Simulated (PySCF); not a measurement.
**C5H6N2O: runs on many settings**

Aim: see how C5H6N2O (`Cc1nnccc1O`) answers to the choice of functional, basis, grid and SCF options.

Programs: PySCF 2.14.0, with density-fitted response routines of our own. Each step states its level of theory. These are calculated values for one molecule in the gas phase, unless marked as measured. Atoms are numbered from 0 throughout.

## Step 1: The starting structure

14 atoms, charge 0, multiplicity 1; geometry from: GFN2-xTB.

Bonds of the start (Å): C0–C1 1.49, C1–N2 1.32, N2–N3 1.30, N3–C4 1.32, C4–C5 1.39, C5–C6 1.38, C6–O7 1.35, C6–C1 1.42, C0–H8 1.09, C0–H9 1.09, C0–H10 1.09, C4–H11 1.08, C5–H12 1.08, O7–H13 0.97.

## Step 2: NMR shieldings: PBE0/6-311+G(2d,p)

Job settings and geometry (Å):

```
{"job": {"kind": "nmr", "xc": "PBE0", "basis": "6-311+G(2d,p)", "pop": false}, "charge": 0, "multiplicity": 1}
C     -2.077717    -0.437404    -0.154282
C     -0.589084    -0.482645    -0.089290
N      0.003200    -1.651421    -0.205058
N      1.298442    -1.772433    -0.158991
C      2.055894    -0.710378     0.009242
C      1.536875     0.575469     0.143315
C      0.160869     0.703536     0.092490
O     -0.490649     1.880407     0.204923
H     -2.464843    -1.439701    -0.306818
H     -2.393821     0.211709    -0.969153
H     -2.476890    -0.024786     0.770760
H      3.120414    -0.893420     0.037797
H      2.179242     1.435426     0.279120
H      0.137390     2.605169     0.323777
```

With the program's defaults for keys left out, this is: GIAO PBE0/6-311+G(2d,p) NMR shielding, non-relativistic, gas phase.

The run is started by

```sh
$ OMP_NUM_THREADS=1 python probes_run.py task.json out
```

The driver reads the jobs from task.json and runs them one after another.

The program printed:

```text
coarse grid: 12360 points
cycle   1  E = -378.4432160776  dE =  1.543e+00  |g| = 6.181e-01  |ddm| = 5.349e+00
cycle   2  E = -378.3907884954  dE =  5.243e-02  |g| = 8.343e-01  |ddm| = 3.604e+00
cycle   3  E = -378.5157819704  dE = -1.250e-01  |g| = 1.316e-01  |ddm| = 1.568e+00
cycle   4  E = -378.5187723420  dE = -2.990e-03  |g| = 5.516e-02  |ddm| = 2.041e-01
cycle   5  E = -378.5194027274  dE = -6.304e-04  |g| = 2.151e-02  |ddm| = 1.358e-01
cycle   6  E = -378.5195070788  dE = -1.044e-04  |g| = 6.301e-03  |ddm| = 5.439e-02
cycle   7  E = -378.5195152891  dE = -8.210e-06  |g| = 1.672e-03  |ddm| = 1.344e-02
final grid: 121464 points
cycle   8  E = -378.5122063625  dE = -6.171e-05  |g| = 1.013e-02  |ddm| = 2.191e-01
cycle   9  E = -378.5121728854  dE =  3.348e-05  |g| = 1.606e-02  |ddm| = 4.024e-02
cycle  10  E = -378.5122265841  dE = -5.370e-05  |g| = 2.311e-03  |ddm| = 2.205e-02
cycle  11  E = -378.5122278102  dE = -1.226e-06  |g| = 6.537e-04  |ddm| = 3.237e-03
cycle  12  E = -378.5122278905  dE = -8.034e-08  |g| = 2.516e-04  |ddm| = 1.389e-03
cycle  13  E = -378.5122279040  dE = -1.349e-08  |g| = 4.156e-05  |ddm| = 5.339e-04
cycle  14  E = -378.5122279043  dE = -2.611e-10  |g| = 2.566e-05  |ddm| = 9.596e-05
converged SCF energy = -378.5122279043

GIAO shielding tensors (ppm)
atom      isotropic    diamagn.    paramagn.     s11        s22        s33       span
  0 C      169.175     248.938     -79.763    159.143    160.533    187.848     28.705
  1 C       36.145     249.916    -213.772    -60.657     23.071    146.020    206.677
  2 N     -178.526     321.523    -500.049   -554.053   -189.428    207.903    761.956
  3 N     -156.139     306.829    -462.968   -537.365   -174.247    243.195    780.560
  4 C       36.820     257.656    -220.836    -84.325     51.550    143.235    227.560
  5 C       77.237     256.986    -179.749    -15.243     79.277    167.677    182.920
  6 C       30.395     250.904    -220.509    -66.059     27.486    129.757    195.815
  7 O      210.922     399.746    -188.824    176.856    224.020    231.889     55.033
  8 H       28.967      31.430      -2.463     25.145     27.005     34.751      9.606
  9 H       29.289      31.129      -1.839     25.048     28.871     33.950      8.902
 10 H       29.306      31.139      -1.833     25.106     28.793     34.019      8.913
 11 H       22.710      29.969      -7.259     19.960     20.000     28.170      8.211
 12 H       25.409      30.808      -5.399     22.483     23.762     29.981      7.498
 13 H       27.851      32.074      -4.223     20.407     26.775     36.371     15.964
```

Wall time 26 s (1 thread of Arm Neoverse V2, shared host); peak memory 1.1 GiB.

Shifts follow as δ = σ(reference) − σ, with reference shieldings (ppm) from runs at the same level and on the same kind of geometry: 1H TMS 31.98, 13C TMS 188.9, 15N NH3 263.5, 17O H2O 327.8. The references are single molecules in the gas phase, so shifts against H2O, NH3, PH3, H3PO4 or CFCl3 are not on the usual liquid scales and can be off by tens of ppm. Atoms listed in one row are averaged.

```tsv
atoms	environment	σ (ppm)	δ (ppm)
C6	aromatic carbon bearing oxygen	30.4	158.5
C1	substituted aromatic carbon next to a ring nitrogen	36.1	152.8
C4	aromatic CH next to a ring nitrogen	36.8	152.1
C5	aromatic CH	77.2	111.7
C0	methyl carbon on an aromatic ring	169.2	19.7
H11	hydrogen on an aromatic CH next to a ring nitrogen	22.71	9.27
H12	hydrogen on an aromatic CH	25.41	6.57
H13	hydrogen on a phenol-type oxygen	27.85	4.13
H8, H9, H10	hydrogen on a methyl carbon on an aromatic ring	29.19	2.79
N2	pyridine-type ring nitrogen	-178.5	442.0
N3	pyridine-type ring nitrogen	-156.1	419.7
O7	phenol-type oxygen	210.9	116.9
```

Ring of atoms C1, N2, N3, C4, C5, C6: NICS(0) -6.2, NICS(1) -9.9, NICS(1)zz -26.6 ppm (means of both faces).

## Step 3: Indirect couplings: PBE0/def2-SVP

The job, as its differences from that of step 2:

```diff
@@ -1,2 +1,2 @@
-{"job": {"kind": "nmr", "xc": "PBE0", "basis": "6-311+G(2d,p)", "pop": false}, "charge": 0, "multiplicity": 1}
+{"job": {"kind": "j", "xc": "PBE0", "basis": "def2-SVP", "grid": 3, "scf": {"conv": 1e-07}}, "charge": 0, "multiplicity": 1}
 C     -2.077717    -0.437404    -0.154282
```

Level: PBE0/def2-SVP indirect spin-spin coupling, non-relativistic, gas phase.

The program printed:

```text
final grid: 171328 points
cycle   1  E = -378.0508764567  dE =  1.486e+00  |g| = 5.970e-01  |ddm| = 4.401e+00
cycle   2  E = -378.0030895103  dE =  4.779e-02  |g| = 7.891e-01  |ddm| = 1.529e+00
cycle   3  E = -378.1217514122  dE = -1.187e-01  |g| = 1.213e-01  |ddm| = 8.860e-01
cycle   4  E = -378.1244893582  dE = -2.738e-03  |g| = 5.186e-02  |ddm| = 1.395e-01
cycle   5  E = -378.1250963344  dE = -6.070e-04  |g| = 1.753e-02  |ddm| = 7.604e-02
cycle   6  E = -378.1251691383  dE = -7.280e-05  |g| = 5.344e-03  |ddm| = 2.580e-02
cycle   7  E = -378.1251753748  dE = -6.237e-06  |g| = 1.432e-03  |ddm| = 6.615e-03
cycle   8  E = -378.1251758598  dE = -4.850e-07  |g| = 3.734e-04  |ddm| = 1.939e-03
cycle   9  E = -378.1251758894  dE = -2.965e-08  |g| = 1.847e-04  |ddm| = 5.891e-04
converged SCF energy = -378.1251758894

Indirect spin-spin couplings (Hz)
  i      j    bonds     total        FC       PSO       DSO        SD
  0 C    1 C    1    118.790   119.838    -1.320     0.272         -
  0 C    2 N    2    -18.898   -19.153     0.278    -0.004    -0.020
  0 C    3 N    3     -4.873    -4.948     0.061     0.038    -0.024
  0 C    4 C    4     -2.274    -2.240     0.042    -0.075         -
  0 C    5 C    3      2.258     2.186     0.147    -0.075         -
  0 C    6 C    2      4.872     5.025    -0.176     0.024         -
  0 C    7 O    3     -0.117    -0.166     0.067    -0.018         -
  0 C    8 H    1    178.595   177.177     0.680     0.738         -
  0 C    9 H    1    165.223   163.585     0.873     0.764         -
  0 C   10 H    1    164.911   163.270     0.878     0.764         -
  0 C   11 H    5      0.754     0.873     0.239    -0.358         -
  0 C   12 H    4      1.533     1.627     0.258    -0.352         -
  0 C   13 H    4     -0.472    -0.314     0.380    -0.538         -
  1 C    2 N    1    -13.739   -19.220     6.303    -0.123    -0.699
  1 C    3 N    2     10.715     9.641     0.491     0.017     0.565
  1 C    4 C    3     29.079    28.423     0.638     0.019         -
  1 C    5 C    2     -2.176    -2.766     0.557     0.033         -
  1 C    6 C    1    143.853   148.906    -5.429     0.375         -
  1 C    7 O    2    -16.877   -17.649     0.784    -0.012         -
  1 C    8 H    2     -9.097    -8.836    -0.286     0.026         -
  1 C    9 H    2    -11.674   -11.641    -0.105     0.073         -
  1 C   10 H    2    -11.816   -11.788    -0.100     0.073         -
  1 C   11 H    4     -3.490    -3.328     0.284    -0.446         -
  1 C   12 H    3      3.753     3.795     0.397    -0.439         -
  1 C   13 H    3      7.455     7.881     0.227    -0.652         -
  2 N    3 N    1    -20.887   -16.035    -4.711     0.045    -0.186
  2 N    4 C    2     11.128    10.488     0.114     0.023     0.503
  2 N    5 C    3    -12.580   -10.993    -0.454     0.005    -1.138
  2 N    6 C    2      4.429     4.779    -0.608    -0.007     0.265
  2 N    7 O    3     -0.995    -1.268     0.384    -0.020    -0.091
  2 N    8 H    3     -2.748    -3.045     0.398    -0.112     0.010
  2 N    9 H    3     -3.904    -4.164     0.130     0.114     0.016
  2 N   10 H    3     -3.801    -4.057     0.132     0.111     0.014
  2 N   11 H    3     -5.717    -6.110     0.112     0.255     0.026
  2 N   12 H    4      0.207     0.320    -0.291     0.194    -0.016
  3 N    4 C    1    -13.029   -18.238     6.014    -0.100    -0.705
  3 N    5 C    2      4.278     3.928    -0.185     0.012     0.524
  3 N    6 C    3    -14.876   -13.197    -0.363    -0.004    -1.313
  3 N    7 O    4      4.111     3.211     0.229    -0.020     0.691
  3 N    8 H    4      0.428     0.219     0.104     0.112    -0.007
  3 N    9 H    4      1.120     0.992    -0.016     0.139     0.004
  3 N   10 H    4      1.161     1.033    -0.015     0.139     0.004
  3 N   11 H    2    -12.578   -13.943     1.276     0.110    -0.021
  3 N   12 H    3     -1.684    -1.832    -0.090     0.214     0.025
  4 C    5 C    1    142.747   148.477    -6.001     0.271         -
  4 C    6 C    2     -8.771    -8.964     0.152     0.041         -
  4 C    7 O    3      2.990     3.221    -0.277     0.046         -
  4 C    9 H    5      2.898     3.011     0.157    -0.269         -
  4 C   10 H    5      2.988     3.101     0.156    -0.268         -
  4 C   11 H    1    245.440   244.998    -0.581     1.024         -
  4 C   12 H    2     -4.244    -3.011    -0.970    -0.263         -
  4 C   13 H    4      0.150     0.197     0.225    -0.272         -
  5 C    6 C    1    152.942   158.965    -6.340     0.317         -
  5 C    7 O    2      1.664    -0.024     1.668     0.020         -
  5 C    8 H    4      0.641     0.715     0.271    -0.344         -
  5 C    9 H    4     -2.032    -1.961     0.183    -0.254         -
  5 C   10 H    4     -2.093    -2.022     0.183    -0.254         -
  5 C   11 H    2      5.652     6.651    -0.697    -0.302         -
  5 C   12 H    1    221.590   220.544     0.018     1.028         -
  5 C   13 H    3      2.823     3.405    -0.746     0.164         -
  6 C    7 O    1     22.611    18.885     3.874    -0.148         -
  6 C    8 H    3      5.707     5.806     0.267    -0.366         -
  6 C    9 H    3      3.410     3.511    -0.183     0.082         -
  6 C   10 H    3      3.435     3.532    -0.174     0.076         -
  6 C   11 H    3      8.387     8.596     0.218    -0.427         -
  6 C   12 H    2     -5.063    -3.812    -1.066    -0.184         -
  6 C   13 H    2     -2.425    -1.275    -0.662    -0.489         -
  7 O    8 H    4     -1.631    -1.686    -0.126     0.181         -
  7 O    9 H    4     -1.036    -1.014     0.098    -0.120         -
  7 O   10 H    4     -1.025    -1.004     0.093    -0.114         -
  7 O   11 H    4     -0.638    -0.584    -0.257     0.203         -
  7 O   12 H    3     -2.605    -3.024     0.373     0.045         -
  7 O   13 H    1    -91.509   -81.443    -9.646    -0.421         -
  8 H    9 H    2    -12.885   -12.365     2.037    -2.557         -
  8 H   10 H    2    -13.036   -12.524     2.031    -2.542         -
  8 H   11 H    6     -0.420     0.028     0.807    -1.255         -
  8 H   12 H    5      0.200     0.660     0.993    -1.452         -
  8 H   13 H    5     -0.595     0.058     1.463    -2.115         -
  9 H   10 H    2    -16.584   -16.272     1.962    -2.273         -
  9 H   11 H    6     -1.332    -0.908     0.810    -1.234         -
  9 H   13 H    5     -0.552     0.006     1.253    -1.810         -
 10 H   11 H    6     -1.362    -0.939     0.808    -1.231         -
 10 H   13 H    5     -0.549     0.008     1.249    -1.806         -
 11 H   12 H    3      3.240     3.426     0.243    -0.429         -
 11 H   13 H    5     -0.286     0.024     0.691    -1.001         -
 12 H   13 H    4      0.848     0.203    -1.502     2.147         -
```

It took 21 s on 1 thread of Arm Neoverse V2, shared host; peak memory 0.79 GiB.

This basis has no tight s functions, so the Fermi-contact terms are rough.

A choice of the couplings up to four bonds, sorted by the number of bonds, with means over like pairs; isotopes 13C, 1H, 15N, 17O:

```tsv
pair	bonds	J (Hz)	Fermi contact (Hz)	dihedral (°)
C4–H11	1	245.4	245.0	–
C5–H12	1	221.6	220.5	–
C0–H8	1	169.6	168.0	–
C5–C6	1	152.9	159.0	–
C1–C6	1	143.9	148.9	–
C4–C5	1	142.7	148.5	–
C0–C1	1	118.8	119.8	–
O7–H13	1	-91.5	-81.4	–
C6–O7	1	22.6	18.9	–
C0–N2	2	-18.9	-19.2	–
C1–O7	2	-16.9	-17.6	–
H8–H9	2	-14.2	-13.7	–
N3–H11	2	-12.6	-13.9	–
N2–C4	2	11.1	10.5	–
C1–H8	2	-10.9	-10.8	–
C1–N3	2	10.7	9.6	–
C4–C6	2	-8.8	-9.0	–
C5–H11	2	5.7	6.7	–
C1–C4	3	29.1	28.4	–
N3–C6	3	-14.9	-13.2	–
N2–C5	3	-12.6	-11.0	–
C6–H11	3	8.4	8.6	180
C1–H13	3	7.5	7.9	-180
N2–H11	3	-5.7	-6.1	180
C0–N3	3	-4.9	-4.9	180
C6–H8	3	4.2	4.3	–
C1–H12	3	3.8	3.8	180
N3–O7	4	4.1	3.2	–
C1–H11	4	-3.5	-3.3	–
C0–C4	4	-2.3	-2.2	–
C0–H12	4	1.5	1.6	–
O7–H8	4	-1.2	-1.2	–
C5–H8	4	-1.2	-1.1	–
```

The spin-dipole term was solved for some atoms only; pairs without it lack that part.

The response was solved for the nuclei of C, H, N alone, so couplings that need other nuclei can be missing.

Quadrupole couplings from the field gradients of the same density:

```tsv
atom	isotope	eQq/h (MHz)	η
O7	17O	-10.0	0.73
N2	14N	-5.668	0.13
N3	14N	-5.549	0.03
```

Shifts (PBE0/6-311+G(2d,p), unscaled) and these couplings together give the proton spectrum at 500 MHz below.

1H NMR δ 9.27 (dq, J = 3.2, 1.0 Hz, 1H), 6.57 (d, J = 3.2 Hz, 1H), 4.13 (br s, 1H), 2.79 (d, J = 1.0 Hz, 3H).

(Part 1 of 2 ends here.)
